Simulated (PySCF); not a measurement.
**The bond of CsAt+, level by level**

The task here is to estimate one member of a computed series from the others.

The runs use PySCF 2.14.0; Cs def2-SVP with ECP46, At def2-SVP with ECP60, scalar-relativistic core potentials.

Set-up of the first run:

The job is set up so:

| Item | Value |
| --- | --- |
| atoms | Cs, At |
| charge | 1 |
| basis | Cs def2-SVP with ECP46, At def2-SVP with ECP60 |
| Hamiltonian | scalar-relativistic core potentials |
| basis functions | 50 |
| electrons treated | 33 |
| masses in u | 132.9054, 209.9871 |
| levels | PBE0, PBE, r²SCAN, TPSSh, BLYP, B3LYP, HF, MP2, SCS-MP2, CCSD, CCSD(T) |
| grid | 80 radial by 434 angular points |
| occupations | held fixed by the projection of orbital angular momentum |
| dissociation limit | Cs+ + At, each in its ground configuration |
| starting distance in angstrom | 3.730 |
| values of 2S to try | 1, 3 |

Run with:

```
> OMP_NUM_THREADS=1 python dia.py task.json out
```

Steps of the session up to this table: Set-up; PBE0 along the bond; Higher solutions at PBE0; PBE (GGA); r²SCAN (meta-GGA); TPSSh (hybrid meta-GGA); BLYP; B3LYP (global hybrid GGA); UHF; MP2 and coupled cluster.

One table of the session follows, with a row left open; its other results are not shown here.

Energy (eV) from each level's lowest point:

```
R (Å)    UHF  UHF-MP2  UHF-SCS-MP2  UHF-CCSD  UHF-CCSD(T)
3.543  0.259    0.199        0.211       n/a          n/a
3.708  0.128    0.086        0.093     0.089        0.086
3.873      ?        ?            ?         ?            ?
3.996  0.024    0.008        0.010     0.008        0.008
4.120  0.007    0.000        0.001     0.000        0.000
4.244  0.000    0.001        0.000     0.000        0.001
4.408  0.000    0.010        0.007     0.009        0.010
4.614  0.009    0.027        0.023     0.027        0.029
4.862  0.024    0.051        0.046     0.050        0.053
5.191  0.046    0.081        0.074       n/a          n/a
```

**Question.** Estimate the row for R (Å) = 3.873.

Worked estimate for «UHF». A straight line through the neighbours (3.708, 0.128) and (3.996, 0.024) gives 0.128 + (0.024 − 0.128) × (3.873 − 3.708) / (3.996 − 3.708) = 0.068; a parabola fitted to 4 rows on both sides gives 0.051.

The run gave: UHF: 0.055; UHF-MP2: 0.028; UHF-SCS-MP2: 0.032; UHF-CCSD: 0.029; UHF-CCSD(T): 0.028. In «UHF» the line misses by +0.013 and the parabola by -0.004.

To keep in mind: The bond is weak, and basis-set superposition, which was not computed, may be a sizeable part of it. At some levels the lowest empty orbital lies below the highest filled one (the two can be of opposite spin).
